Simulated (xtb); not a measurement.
# Sb2As2 (AsAsSbSb tetrahedron): GFN2-xTB

What is the vertical ionisation energy of Sb2As2 (AsAsSbSb tetrahedron) at GFN2-xTB? 

The calculation is run with xtb 6.7.1.

8 further runs of the same task are left out: 8 set aside as unsound or not needed.

## 1. The molecule

Sb2As2 has 4 atoms, charge 0, and is taken as a singlet. Geometry: a GFN2-xTB relaxation, a rough one for these elements and not checked as a minimum.

Bond lengths: As1–As2 2.380 Å, As1–Sb3 2.583 Å, As2–Sb3 2.583 Å, As1–Sb4 2.583 Å, As2–Sb4 2.583 Å, Sb3–Sb4 2.780 Å. Some angles: As1–As2–Sb3 62.6°, As1–As2–Sb4 62.6°, Sb3–As2–Sb4 65.1°, As2–As1–Sb3 62.6°, As2–As1–Sb4 62.6°, Sb3–As1–Sb4 65.1°, As1–Sb3–As2 54.9°, As1–Sb3–Sb4 57.4°, As2–Sb3–Sb4 57.4°, As1–Sb4–As2 54.9°.

## 2. Energy and forces at GFN2-xTB

The input, input.xyz:

```xyz
4

As    -1.06080000    -0.93530000    -0.49722000
As    -0.71770000     1.28264000     0.29486000
Sb     1.12120000     0.25539000    -1.20061000
Sb     0.65731000    -0.60274000     1.40297000
```

Command:

```console
$ xtb input.xyz --grad --json -u 0 --gfn 2 > xtb.out
```

The log of the run:

```text
* xtb version 6.7.1
[...]
          :  # basis functions                  40          :
[...]
          :  # electrons                        20          :
[...]
          :  Hamiltonian                  GFN2-xTB          :
[...]
          :  net charge                          0          :
          :  unpaired electrons                  0          :
[...]
   *** convergence criteria satisfied after 16 iterations ***
[...]
         ::                     SUMMARY                     ::
         :::::::::::::::::::::::::::::::::::::::::::::::::::::
         :: total energy              -9.237106497561 Eh    ::
         :: gradient norm              0.000022249348 Eh/a0 ::
         :: HOMO-LUMO gap              2.529078929078 eV    ::
         ::.................................................::
         :: SCC energy                -9.247888354928 Eh    ::
         :: -> isotropic ES            0.003475442787 Eh    ::
         :: -> anisotropic ES          0.001479810675 Eh    ::
         :: -> anisotropic XC         -0.003759572689 Eh    ::
         :: -> dispersion             -0.006075852622 Eh    ::
         :: repulsion energy           0.010781857367 Eh    ::
         :: add. restraining           0.000000000000 Eh    ::
         :: total charge              -0.000000000000 e     ::
         :::::::::::::::::::::::::::::::::::::::::::::::::::::
[...]
        10        2.0000           -0.3183961              -8.6640 (HOMO)
        11                         -0.2254542              -6.1349 (LUMO)
[...]
     #   Z          covCN         q      C6AA      α(0)
     1  33 As       2.860    -0.042   215.514    26.905
     2  33 As       2.860    -0.042   215.515    26.905
     3  51 Sb       2.835     0.042   380.170    37.123
     4  51 Sb       2.835     0.042   380.170    37.123
[...]
     #   Z sym  total        # sym  WBO       # sym  WBO       # sym  WBO
 ---------------------------------------------------------------------------
     1  33 As   3.189 --     2 As   1.166     4 Sb   1.011     3 Sb   1.011
     2  33 As   3.189 --     1 As   1.166     3 Sb   1.011     4 Sb   1.011
     3  51 Sb   2.879 --     2 As   1.011     1 As   1.011     4 Sb   0.856
     4  51 Sb   2.879 --     1 As   1.011     2 As   1.011     3 Sb   0.856
 ---------------------------------------------------------------------------
[...]
molecular dipole:
                 x           y           z       tot (Debye)
 q only:        0.283      -0.055       0.032
   full:        0.394      -0.077       0.045       1.026
molecular quadrupole (traceless):
[...]
          | TOTAL ENERGY               -9.237106497561 Eh   |
          | GRADIENT NORM               0.000022249348 Eh/α |
          | HOMO-LUMO GAP               2.529078929078 eV   |
           -------------------------------------------------
[...]
```

Standard error:

```text
normal termination of xtb
```

Run time: 0.021 s. Hardware: 1 thread of AMD EPYC 9R45 (Zen 5), shared host.

## 3. The doublet cation, same level

The input, detailed.inp:

```
$chrg 1
$spin 1
$end
```

The input, start.xyz:

```xyz
4
AsAsSbSb tetrahedron
As    -1.06080    -0.93530    -0.49722
As    -0.71770     1.28264     0.29486
Sb     1.12120     0.25539    -1.20061
Sb     0.65731    -0.60274     1.40297
```

Command:

```console
$ xtb --grad --json --input detailed.inp -- start.xyz | tee run.log
```

The log of the run:

```text
* xtb version 6.7.1
[...]
          :  # basis functions                  40          :
[...]
          :  # electrons                        19          :
[...]
          :  Hamiltonian                  GFN2-xTB          :
[...]
          :  net charge                          1          :
          :  unpaired electrons                  1          :
[...]
   *** convergence criteria satisfied after 17 iterations ***
[...]
         ::                     SUMMARY                     ::
         :::::::::::::::::::::::::::::::::::::::::::::::::::::
         :: total energy              -8.818919334278 Eh    ::
         :: gradient norm              0.045131532605 Eh/a0 ::
         :: HOMO-LUMO gap              2.591504785104 eV    ::
         ::.................................................::
         :: SCC energy                -8.829701191645 Eh    ::
         :: -> isotropic ES            0.080869454916 Eh    ::
         :: -> anisotropic ES          0.009936224393 Eh    ::
         :: -> anisotropic XC         -0.005239770510 Eh    ::
         :: -> dispersion             -0.005832430456 Eh    ::
         :: repulsion energy           0.010781857367 Eh    ::
         :: add. restraining           0.000000000000 Eh    ::
         :: total charge               1.000000000298 e     ::
         :::::::::::::::::::::::::::::::::::::::::::::::::::::
[...]
        10        1.0105           -0.5214379             -14.1890 (HOMO)
        11                         -0.4262019             -11.5975 (LUMO)
[...]
     #   Z          covCN         q      C6AA      α(0)
     1  33 As       2.860     0.163   209.618    26.535
     2  33 As       2.860     0.163   209.618    26.535
     3  51 Sb       2.835     0.337   360.441    36.147
     4  51 Sb       2.835     0.337   360.441    36.147
[...]
     #   Z sym  total        # sym  WBO       # sym  WBO       # sym  WBO
 ---------------------------------------------------------------------------
     1  33 As   2.994 --     4 Sb   1.022     3 Sb   1.022     2 As   0.950
     2  33 As   2.994 --     3 Sb   1.022     4 Sb   1.022     1 As   0.950
     3  51 Sb   2.555 --     2 As   1.022     1 As   1.022     4 Sb   0.510
     4  51 Sb   2.555 --     1 As   1.022     2 As   1.022     3 Sb   0.510
 ---------------------------------------------------------------------------
[...]
molecular dipole:
                 x           y           z       tot (Debye)
 q only:        0.584      -0.114       0.066
   full:        1.520      -0.297       0.173       3.961
molecular quadrupole (traceless):
[...]
          | TOTAL ENERGY               -8.818919334278 Eh   |
          | GRADIENT NORM               0.045131532605 Eh/α |
          | HOMO-LUMO GAP               2.591504785104 eV   |
           -------------------------------------------------
[...]
```

Standard error:

```text
normal termination of xtb
```

It took 0.025 s on 1 thread of AMD EPYC 9R45 (Zen 5), shared host.

## 4. Results

Level: GFN2-xTB.

| quantity | value |
| --- | --- |
| singlet Sb2As2: total energy | -9.23711 Eh |
| singlet Sb2As2: dipole moment | 1.03 D |
| singlet Sb2As2: HOMO energy | -8.66 eV |
| singlet Sb2As2: LUMO energy | -6.13 eV |
| singlet Sb2As2: HOMO–LUMO gap | 2.53 eV |
| singlet Sb2As2: dispersion energy | -15.95 kJ/mol |
| singlet Sb2As2: largest force on an atom | 0.001 eV/Å |
| singlet Sb2As2: mean polarisability (D4 model) | 128.1 bohr³ |
| doublet cation: total energy | -8.81892 Eh |
| doublet cation: HOMO energy (partly filled) | -14.19 eV |
| doublet cation: LUMO energy | -11.60 eV |
| doublet cation: dispersion energy | -15.31 kJ/mol |
| doublet cation: largest force on an atom | 1.459 eV/Å |
| doublet cation: mean polarisability (D4 model) | 125.4 bohr³ |
| vertical ionisation energy (to the doublet cation) | 11.379 eV |

What this shows: Removing an electron at fixed nuclei costs 11.38 eV (1098 kJ/mol). xTB total energies overstate such differences by several eV unless an empirical shift is taken off; none is applied here. Mulliken charges (doublet cation) run from +0.16 on As2 to +0.34 on Sb3.
